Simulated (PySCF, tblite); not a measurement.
**C₄H₉BBr₂Si: geometry, infrared bands and NMR shifts**

What infrared bands and NMR shifts should C₄H₉BBr₂Si (`C=C(B[SiH](Br)Br)CC`) show?

The runs use tblite 0.8.0 and PySCF 2.14.0, with density-fitted response routines of our own; the level of theory stands in each step. All values are computed, except where a source is named. Atoms count from 0, in the outputs and in this text.

## Step 1: Starting geometry

17 atoms, charge 0, multiplicity 1; geometry from: force field or distance geometry start.

Bonds of the start (Å): C0–C1 1.33, C1–B2 1.56, B2–Si3 1.91, Si3–Br4 2.27, Si3–Br5 2.23, C1–C6 1.49, C6–C7 1.52, C0–H8 1.08, C0–H9 1.10, B2–H10 1.19, Si3–H11 1.49, C6–H12 1.13, C6–H13 1.11, C7–H14 1.11, C7–H15 1.14, C7–H16 1.11.

## Step 2: Optimising the geometry with GFN2-xTB

Job settings and geometry (Å):

```
{"job": {"kind": "relax", "xc": "GFN2-xTB", "basis": "xTB"}, "charge": 0, "multiplicity": 1}
C     -0.617400     0.606500    -2.069100
C     -0.324900    -0.116500    -0.993700
B      1.178400    -0.370100    -0.660700
Si     2.080500     0.135900     0.944400
Br     4.282100    -0.389700     0.756000
Br     1.995900     2.316500     1.423000
C     -1.454700    -0.636200    -0.175200
C     -1.304600    -0.066800     1.221000
H      0.192000     0.993000    -2.672500
H     -1.680100     0.785500    -2.295800
H      1.851800    -0.757800    -1.565200
H      1.526000    -0.593700     2.117300
H     -1.413200    -1.761500    -0.134100
H     -2.415800    -0.360800    -0.652800
H     -0.744300     0.896900     1.202200
H     -2.316400     0.170700     1.678800
H     -0.842400    -0.840000     1.866600
```

Launch:

```sh
$ OMP_NUM_THREADS=1 python probes_run.py task.json out
```

This one command runs all jobs of the session in turn.

The log of the run:

```text
step      E/eV     max force
  0    -661.52196    1.754
  1    -661.65242    0.705
  2    -661.70980    0.531
  3    -661.74708    0.539
  4    -661.78228    0.429
  5    -661.80597    0.371
  6    -661.82760    0.343
  7    -661.84399    0.324
  8    -661.85471    0.248
  9    -661.86226    0.191
 10    -661.86855    0.190
 11    -661.87386    0.158
 12    -661.87789    0.150
 13    -661.88127    0.155
 14    -661.88513    0.180
 15    -661.88989    0.198
 16    -661.89498    0.183
 17    -661.89924    0.132
 18    -661.90233    0.128
 19    -661.90496    0.128
 20    -661.90785    0.138
 21    -661.91098    0.170
 22    -661.91392    0.157
 23    -661.91638    0.107
 24    -661.91857    0.117
 25    -661.92077    0.130
 26    -661.92311    0.148
 27    -661.92568    0.128
 28    -661.92835    0.152
 29    -661.93071    0.115
 30    -661.93239    0.099
 31    -661.93349    0.080
 32    -661.93431    0.075
 33    -661.93514    0.083
 34    -661.93610    0.089
 35    -661.93715    0.091
 36    -661.93820    0.080
 37    -661.93923    0.080
 38    -661.94031    0.080
 39    -661.94149    0.081
 40    -661.94255    0.089
 41    -661.94326    0.068
 42    -661.94375    0.086
 43    -661.94434    0.061
 44    -661.94529    0.061
 45    -661.94599    0.066
 46    -661.94670    0.060
 47    -661.94716    0.056
 48    -661.94779    0.066
 49    -661.94843    0.071
 50    -661.94898    0.051
 51    -661.94940    0.044
 52    -661.94985    0.048
 53    -661.95044    0.068
 54    -661.95113    0.063
 55    -661.95175    0.052
 56    -661.95227    0.053
 57    -661.95284    0.078
 58    -661.95359    0.097
 59    -661.95476    0.103
 60    -661.95624    0.099
 61    -661.95703    0.086
 62    -661.95782    0.068
 63    -661.95846    0.069
 64    -661.95919    0.080
 65    -661.96011    0.113
 66    -661.96089    0.133
 67    -661.96232    0.089
 68    -661.96376    0.080
 69    -661.96562    0.121
 70    -661.96761    0.172
 71    -661.97025    0.180
 72    -661.97258    0.187
 73    -661.97367    0.258
 74    -661.97669    0.110
 75    -661.97860    0.085
 76    -661.98199    0.150
 77    -661.98471    0.134
 78    -661.98741    0.168
 79    -661.98938    0.147
 80    -661.99277    0.134
 81    -661.99662    0.109
 82    -662.00666    0.139
 83    -662.01122    0.178
 84    -662.00873    0.417
 85    -662.01504    0.283
 86    -662.01962    0.216
 87    -662.02260    0.100
 88    -662.02511    0.109
 89    -662.02797    0.109
 90    -662.03215    0.115
 91    -662.03334    0.111
 92    -662.03497    0.098
 93    -662.03695    0.115
 94    -662.03873    0.103
 95    -662.03997    0.090
 96    -662.04079    0.063
 97    -662.04147    0.071
 98    -662.04207    0.065
 99    -662.04264    0.069
100    -662.04317    0.072
101    -662.04370    0.050
102    -662.04424    0.068
103    -662.04475    0.073
104    -662.04530    0.071
105    -662.04605    0.073
106    -662.04698    0.072
107    -662.04786    0.069
108    -662.04852    0.056
109    -662.04904    0.055
110    -662.04955    0.050
111    -662.05014    0.067
112    -662.05086    0.064
113    -662.05171    0.055
114    -662.05258    0.059
115    -662.05332    0.051
116    -662.05386    0.051
117    -662.05426    0.041
118    -662.05466    0.031
119    -662.05506    0.038
120    -662.05555    0.053
121    -662.05620    0.054
122    -662.05705    0.066
123    -662.05796    0.070
124    -662.05865    0.041
125    -662.05911    0.034
126    -662.05935    0.038
127    -662.05958    0.046
128    -662.05984    0.054
129    -662.06011    0.055
130    -662.06038    0.055
131    -662.06070    0.056
132    -662.06104    0.043
133    -662.06141    0.044
134    -662.06180    0.055
135    -662.06223    0.063
136    -662.06283    0.070
137    -662.06365    0.073
138    -662.06464    0.072
139    -662.06547    0.063
140    -662.06597    0.077
141    -662.06626    0.053
142    -662.06669    0.039
143    -662.06711    0.036
144    -662.06771    0.042
145    -662.06833    0.050
146    -662.06904    0.053
147    -662.06951    0.061
148    -662.06996    0.057
149    -662.07066    0.051
150    -662.07129    0.055
151    -662.07181    0.042
152    -662.07207    0.032
153    -662.07223    0.028
154    -662.07238    0.031
155    -662.07254    0.030
156    -662.07268    0.021
157    -662.07278    0.021
158    -662.07287    0.023
159    -662.07298    0.024
160    -662.07307    0.017
161    -662.07312    0.014
162    -662.07315    0.012
163    -662.07318    0.013
164    -662.07321    0.011
165    -662.07322    0.008
```

Step by step: (not every step is listed)

| step | energy from step 0 (eV) | largest force (eV/Å) |
| --- | --- | --- |
| 0 | 0.0000 | 1.7544 |
| 1 | -0.1305 | 0.7051 |
| 2 | -0.1878 | 0.5311 |
| 3 | -0.2251 | 0.5386 |
| 4 | -0.2603 | 0.4295 |
| 5 | -0.2840 | 0.3713 |
| 6 | -0.3056 | 0.3432 |
| 7 | -0.3220 | 0.3242 |
| 8 | -0.3327 | 0.2478 |
| 23 | -0.3944 | 0.1074 |
| 38 | -0.4183 | 0.0798 |
| 53 | -0.4285 | 0.0677 |
| 68 | -0.4418 | 0.0804 |
| 83 | -0.4893 | 0.1777 |
| 98 | -0.5201 | 0.0647 |
| 113 | -0.5297 | 0.0549 |
| 128 | -0.5379 | 0.0536 |
| 143 | -0.5451 | 0.0355 |
| 158 | -0.5509 | 0.0226 |
| 160 | -0.5511 | 0.0168 |
| 161 | -0.5512 | 0.0144 |
| 162 | -0.5512 | 0.0124 |
| 163 | -0.5512 | 0.0132 |
| 164 | -0.5512 | 0.0110 |
| 165 | -0.5513 | 0.0081 |

Distances of close pairs at the start and the end, largest changes first:

```csv
bond,before (Å),after (Å),change (Å)
C7–H15,1.136,1.087,-0.048
B2–Si3,1.909,1.944,+0.034
C6–H12,1.127,1.093,-0.034
Si3–H11,1.488,1.460,-0.029
Si3–Br5,2.234,2.263,+0.028
C7–H14,1.115,1.088,-0.027
C1–C6,1.489,1.511,+0.022
C0–H9,1.101,1.080,-0.021
```

The next job starts from the end point, and lists it.

## Step 3: Infrared spectrum with GFN2-xTB

Job settings and geometry (Å):

```
{"job": {"kind": "ir", "xc": "GFN2-xTB", "basis": "xTB"}, "charge": 0, "multiplicity": 1}
C     -0.756891     0.343281    -2.208126
C     -0.244085    -0.026222    -1.023940
B      1.245724     0.218639    -0.711983
Si     2.068568    -0.301694     0.970616
Br     4.050805    -1.333201     0.642800
Br     2.546263     1.562277     2.160749
C     -1.160855    -0.660252    -0.003686
C     -1.538604     0.346071     1.083695
H     -0.155550     0.821018    -2.963505
H     -1.793671     0.178417    -2.463166
H      1.894864     0.754689    -1.529288
H      1.486657    -1.152068     2.004782
H     -0.669585    -1.522463     0.454534
H     -2.072730    -1.015860    -0.487980
H     -2.073311     1.187136     0.647857
H     -2.177952    -0.122701     1.827659
H     -0.656645     0.734963     1.589072
```

The log of the run:

```text
mode    cm-1     km/mol
  1      19.8      0.68
  2      24.6      0.04
  3      77.1      3.87
  4      89.4      8.30
  5     106.5      9.37
  6     111.7      3.63
  7     156.7      6.52
  8     200.6      0.54
  9     225.3      1.07
 10     312.5     13.93
 11     385.0     11.30
 12     401.4     41.61
 13     446.7      2.20
 14     469.5      1.48
 15     632.6    111.63
 16     662.6      6.00
 17     682.1    211.53
 18     704.3     83.14
 19     717.0    226.06
 20     829.2      5.70
 21     837.2     11.28
 22     934.6     11.58
 23     949.3      3.07
 24    1035.4      2.41
 25    1078.9      2.24
 26    1086.1     11.46
 27    1087.8     14.21
 28    1230.7      8.20
 29    1279.4     21.11
 30    1316.2      3.79
 31    1408.6     10.26
 32    1414.7      2.93
 33    1494.6      5.30
 34    1497.4      1.60
 35    1503.9      2.64
 36    1617.7     72.08
 37    2287.0    197.04
 38    2627.0     59.96
 39    2960.6     48.81
 40    2982.6     22.30
 41    3027.0     59.70
 42    3037.9     23.18
 43    3042.6     16.55
 44    3074.5     26.21
 45    3118.1     21.91
```

The strongest bands and the atoms that carry them (share of the mass-weighted mode):

```csv
cm⁻¹,km/mol,atoms
633,111.6,"H10 36 %, B2 32 %, H11 17 %"
682,211.5,H11 73 %
704,83.1,"B2 35 %, H11 26 %, Si3 11 %"
717,226.1,"H11 75 %, B2 13 %"
1618,72.1,"C1 48 %, C0 41 %"
2287,197.0,H11 97 %
2627,60.0,H10 92 %
3027,59.7,H16 83 %
```

## Step 4: NMR shieldings: PBE0/pcSseg-1

The job, as its differences from that of step 3:

```diff
@@ -1,2 +1,2 @@
-{"job": {"kind": "ir", "xc": "GFN2-xTB", "basis": "xTB"}, "charge": 0, "multiplicity": 1}
+{"job": {"kind": "nmr", "xc": "PBE0", "basis": "pcSseg-1"}, "charge": 0, "multiplicity": 1}
 C     -0.756891     0.343281    -2.208126
```

Method: GIAO PBE0/pcSseg-1 NMR shielding, non-relativistic, gas phase.

The log of the run:

```text
coarse grid: 69224 points
cycle   1  E = -5618.9620868270  dE = -1.726e+00  |g| = 1.015e+00  |ddm| = 3.899e+00
cycle   2  E = -5618.9642733793  dE = -2.187e-03  |g| = 5.831e-01  |ddm| = 9.127e-01
cycle   3  E = -5619.0102124366  dE = -4.594e-02  |g| = 2.106e-01  |ddm| = 6.720e-01
cycle   4  E = -5619.0218908688  dE = -1.168e-02  |g| = 5.377e-02  |ddm| = 2.406e-01
cycle   5  E = -5619.0223355857  dE = -4.447e-04  |g| = 1.668e-02  |ddm| = 4.913e-02
cycle   6  E = -5619.0224088840  dE = -7.330e-05  |g| = 3.912e-03  |ddm| = 1.647e-02
cycle   7  E = -5619.0224125670  dE = -3.683e-06  |g| = 1.048e-03  |ddm| = 5.778e-03
final grid: 142464 points
cycle   8  E = -5619.0223986764  dE =  1.832e-07  |g| = 1.480e-03  |ddm| = 3.684e-03
cycle   9  E = -5619.0223978876  dE =  7.888e-07  |g| = 2.265e-03  |ddm| = 4.244e-03
cycle  10  E = -5619.0223992237  dE = -1.336e-06  |g| = 3.211e-04  |ddm| = 2.576e-03
cycle  11  E = -5619.0223992503  dE = -2.658e-08  |g| = 2.765e-05  |ddm| = 2.578e-04
cycle  12  E = -5619.0223992505  dE = -1.846e-10  |g| = 8.144e-06  |ddm| = 3.547e-05
converged SCF energy = -5619.0223992505

GIAO shielding tensors (ppm)
atom      isotropic    diamagn.    paramagn.     s11        s22        s33       span
  0 C       21.774     253.394    -231.620    -85.737     15.990    135.068    220.805
  1 C       16.809     260.090    -243.281    -95.542    -31.090    177.060    272.603
  2 B       22.728     197.818    -175.090    -28.986    -18.540    115.712    144.699
  3 Si     323.837     874.209    -550.372    260.965    310.320    400.225    139.261
  4 Br    2541.058    3122.548    -581.491   2258.382   2620.653   2744.137    485.755
  5 Br    2545.518    3123.941    -578.423   2173.464   2674.844   2788.245    614.781
  6 C      148.349     247.591     -99.242    133.436    143.848    167.762     34.326
  7 C      165.667     248.993     -83.327    155.415    158.087    183.498     28.084
  8 H       25.036      30.539      -5.504     21.621     24.389     29.097      7.477
  9 H       24.623      31.092      -6.470     20.323     24.472     29.072      8.749
 10 H       24.222      30.731      -6.510     17.223     26.565     28.878     11.655
 11 H       24.776      27.530      -2.754     20.253     23.762     30.314     10.061
 12 H       29.120      31.869      -2.749     25.808     28.777     32.775      6.967
 13 H       29.441      32.113      -2.672     25.692     27.868     34.763      9.071
 14 H       30.843      30.747       0.095     27.169     28.959     36.401      9.232
 15 H       30.371      29.333       1.039     26.401     27.192     37.521     11.120
 16 H       30.639      31.538      -0.899     24.701     29.550     37.667     12.965
```

Run time: 63 s. Hardware: 1 thread of Arm Neoverse V1, shared host; peak memory 1.1 GiB.

Shifts follow as δ = σ(reference) − σ, with reference shieldings (ppm) from runs at the same level and on the same kind of geometry: ¹H TMS 31.72, ¹³C TMS 186.9, ²⁹Si TMS 349.2, ¹¹B BF3·OEt2 100.1, ⁷⁹Br HBr 2622. The references are single molecules in the gas phase. Atoms listed in one row are averaged.

```
        atoms                              environment  σ (ppm)  δ (ppm)  δ scaled to CDCl3
           C1          fully substituted alkene carbon     16.8    170.1              164.1
           C0                     terminal =CH2 carbon     21.8    165.2              159.3
           C6                          allylic sp3 CH2    148.3     38.6               35.7
           C7                            methyl carbon    165.7     21.3               18.8
          H10      hydrogen on a boron bonded to C, Si    24.22     7.50                  –
           H9       hydrogen on a terminal =CH2 carbon    24.62     7.09               6.79
          H11  hydrogen on a silicon bonded to B, 2 Br    24.78     6.94                  –
           H8       hydrogen on a terminal =CH2 carbon    25.04     6.68               6.40
     H12, H13           hydrogen on an allylic sp3 CH2    29.28     2.44               2.40
H14, H15, H16              hydrogen on a methyl carbon    30.62     1.10               1.14
           B2                 boron bonded to C, Si, H     22.7     77.3                  –
          Si3             silicon bonded to B, 2 Br, H    323.8     25.3                  –
     Br4, Br5                     bromine bonded to Si     2543       79                  –
```

The scaled column applies a straight-line fit of computed shieldings to shifts measured in CDCl3, with any fitted terms for Cl, Br or S neighbours (root-mean-square error 0.16 ppm for H, 1.9 ppm for C).

Charges from the same density, by scheme (e):

```csv
atoms,Mulliken,IAO,Hirshfeld,ESP fit
C0,-0.03,-0.21,-0.03,-0.45
C1,-0.51,-0.09,-0.06,0.03
B2,0.06,-0.16,0.07,0.30
Si3,0.74,0.67,0.27,-0.19
"Br4, Br5",-0.36,-0.26,-0.12,-0.08
C6,-0.19,-0.25,-0.07,-0.06
C7,-0.28,-0.41,-0.11,-0.22
```

Mayer bond orders: C0–C1 1.88, C1–B2 1.02, B2–Si3 0.93, Si3–Br4 0.93, Si3–Br5 0.89, C1–C6 1.02, C6–C7 1.04.

## Step 5: Summary of results

| quantity | value |
| --- | --- |
| strongest single infrared mode (GFN2-xTB) | 717 cm⁻¹, 226 km/mol |
| zero-point energy (GFN2-xTB) | 76.0 kcal/mol |
| ¹³C shifts against TMS (PBE0/pcSseg-1) | 170.1, 165.2, 38.6, 21.3 ppm |
| ¹H shifts against TMS (PBE0/pcSseg-1, means over atoms taken as alike) | 7.50, 7.09, 6.94, 6.68, 2.44, 1.10 ppm |
| ¹¹B shifts against BF3·OEt2 (PBE0/pcSseg-1) | 77.3 ppm |
| ²⁹Si shifts against TMS (PBE0/pcSseg-1) | 25.3 ppm |
| ⁷⁹Br shifts against HBr (PBE0/pcSseg-1, means over atoms taken as alike) | 79 ppm |

Over 165 steps the energy fell by 0.551 eV; of the close pairs, C7–H15 changed most, 1.136 to 1.087 Å. No mode is imaginary among the 45: a minimum at this level. The strongest single mode, at 717 cm⁻¹, moves mainly H11. Unscaled tight-binding wavenumbers are off by several per cent, some by more. Its intensities can rank the bands wrongly. At PBE0/pcSseg-1: Shielding is most anisotropic at Br4, Br5 (span 550 ppm, paramagnetic term -580 ppm). Spin-orbit coupling is left out, which matters for shieldings and couplings at and beside the heavy atoms.
